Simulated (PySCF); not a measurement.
# One shape, several levels: CH6O3Sn (SMILES C[Sn](O)(O)O)

Aim: a comparison of 4 runs (B3LYP/def2-SVP, BHLYP/def2-SVP, r2SCAN/def2-SVP, wB97M-V/def2-SVP) of CH6O3Sn. 

The calculation is run with PySCF 2.14.0.

## (1) The structure to begin with

CH6O3Sn: 11 atoms, total charge 0, spin state singlet. SMILES: `C[Sn](O)(O)O`. Geometry: relaxed at PBE0-D4/def2-TZVP. This is one conformer, not always the lowest.

Bond lengths: C1–Sn2 2.109 Å, Sn2–O3 1.959 Å, Sn2–O4 1.959 Å, Sn2–O5 1.959 Å, C1–H6 1.089 Å, C1–H7 1.089 Å, C1–H8 1.089 Å, O3–H9 0.961 Å, O4–H10 0.961 Å, O5–H11 0.961 Å. Some angles: C1–Sn2–O3 112.6°, C1–Sn2–O4 112.6°, C1–Sn2–O5 112.6°, O3–Sn2–O4 106.2°, O3–Sn2–O5 106.2°, O4–Sn2–O5 106.2°, Sn2–C1–H6 109.0°, Sn2–C1–H7 109.1°, Sn2–C1–H8 109.0°, Sn2–O3–H9 111.8°.

## (2) A single-point energy at B3LYP/def2-SVP (core potential) (run 1)

File job.py:

```python
from pyscf import gto, dft

system = gto.M(
    atom='''
C       -1.634780       0.821450       0.161210
Sn       0.242220      -0.121540      -0.023890
O        0.658370      -1.274060       1.505120
O        1.718000       1.160190      -0.160160
O        0.358560      -1.259930      -1.614460
H       -1.512400       1.751180       0.714920
H       -2.026840       1.031120      -0.832930
H       -2.314250       0.158830       0.695300
H        1.532360      -1.093390       1.861260
H        2.293460       0.964390      -0.904370
H        0.685300      -2.138250      -1.402000
''',
    basis='def2-svp',
    ecp={'Sn': 'def2-svp'},
    verbose=3,
    max_memory=1860,
)

ks = dft.RKS(system)
ks.xc = 'b3lyp'
ks.grids.level = 5
ks.conv_tol = 1e-10
ks.kernel()
if not ks.converged:
    ks = ks.newton().run(ks.mo_coeff, ks.mo_occ)

etot = ks.e_tot
print('E = %.10f Eh' % etot)
```

Run with:

```
OMP_NUM_THREADS=1 python job.py
```

Log:

```text
converged SCF energy = -481.585021672888
E = -481.5850216729 Eh
```

It took 40 s on 1 thread of Arm Neoverse V2, shared host; peak memory 0.61 GiB.

## (3) The energy at BHLYP/def2-SVP (core potential) (run 2)

File input.py:

```python
from pyscf import gto, dft

mol = gto.M(
    atom=[
    ('C', (-1.634780, 0.821450, 0.161210)),
    ('Sn', (0.242220, -0.121540, -0.023890)),
    ('O', (0.658370, -1.274060, 1.505120)),
    ('O', (1.718000, 1.160190, -0.160160)),
    ('O', (0.358560, -1.259930, -1.614460)),
    ('H', (-1.512400, 1.751180, 0.714920)),
    ('H', (-2.026840, 1.031120, -0.832930)),
    ('H', (-2.314250, 0.158830, 0.695300)),
    ('H', (1.532360, -1.093390, 1.861260)),
    ('H', (2.293460, 0.964390, -0.904370)),
    ('H', (0.685300, -2.138250, -1.402000)),
],
    basis='def2-svp',
    spin=0,
    verbose=3,
    ecp={'Sn': 'def2-svp'},
    charge=0,
    max_memory=1860,
)

mf = dft.RKS(mol, xc='bhandhlyp')
mf.conv_tol = 1e-10
mf.grids.level = 5
mf.kernel()
if not mf.converged:
    mf = mf.newton().run(mf.mo_coeff, mf.mo_occ)

energy = mf.e_tot
print('E = %.10f Eh' % energy)
```

Run with:

```
OMP_NUM_THREADS=1 python input.py
```

Log:

```text
converged SCF energy = -481.299583372751
E = -481.2995833728 Eh
```

Run time: 39 s. Hardware: 1 thread of Arm Neoverse V2, shared host; peak memory 0.61 GiB.

Run 3 isn't shown in full; the table further down has it.

## (4) The energy at wB97M-V/def2-SVP (core potential) (run 4)

File calc.py:

```python
from pyscf import gto, dft

molecule = gto.M(
    atom='''
C     -1.634780     0.821450     0.161210
Sn     0.242220    -0.121540    -0.023890
O      0.658370    -1.274060     1.505120
O      1.718000     1.160190    -0.160160
O      0.358560    -1.259930    -1.614460
H     -1.512400     1.751180     0.714920
H     -2.026840     1.031120    -0.832930
H     -2.314250     0.158830     0.695300
H      1.532360    -1.093390     1.861260
H      2.293460     0.964390    -0.904370
H      0.685300    -2.138250    -1.402000
''',
    basis='def2-svp',
    verbose=4,
    max_memory=1860,
    ecp={'Sn': 'def2-svp'},
)

mf = dft.RKS(molecule, xc='wb97m-v')
mf.nlcgrids.level = 1
mf.conv_tol = 1e-10
mf.grids.level = 5
mf.kernel()
if not mf.converged:
    mf = mf.newton().run(mf.mo_coeff, mf.mo_occ)

energy = mf.e_tot
print('E = %.10f Eh' % energy)
```

Run with:

```
OMP_NUM_THREADS=1 python calc.py
```

Log:

```text
PySCF version 2.14.0

[... 91 lines left out ...]
converged SCF energy = -481.36852944911
E = -481.3685294491 Eh
```

Run time: 2.9 min. Hardware: 1 thread of Arm Neoverse V2, shared host; peak memory 0.63 GiB.

## (5) All runs side by side

```tsv
run	level	nlc grid	energy (Eh)	dipole moment (D)	HOMO energy (eV)	LUMO energy (eV)	wall time
1	B3LYP/def2-SVP (core potential)	–	-481.585022	0.10	-7.78	-0.69	40 s
2	BHLYP/def2-SVP (core potential)	–	-481.299583	0.13	-9.64	0.53	39 s
3	r2SCAN/def2-SVP (core potential)	–	-481.457973	0.08	-6.84	-1.00	86 s
4	wB97M-V/def2-SVP (core potential)	1	-481.368529	0.06	-10.46	1.55	2.9 min
```

## (6) Outcome

| quantity | value |
| --- | --- |
| run 4: total energy | -481.36853 Eh |
| run 4: dipole moment | 0.06 D |
| run 4: HOMO energy | -10.46 eV |
| run 4: LUMO energy | 1.55 eV |
| run 4: HOMO–LUMO gap | 12.01 eV |

The dipole moment (its size) runs from 0.06 D (wB97M-V/def2-SVP) to 0.13 D (BHLYP/def2-SVP). The HOMO–LUMO gap runs from 5.84 eV (r2SCAN/def2-SVP) to 12.01 eV (wB97M-V/def2-SVP). Totals of different functionals can't be ranked against each other. All runs together took 5.6 min, the longest 2.9 min.
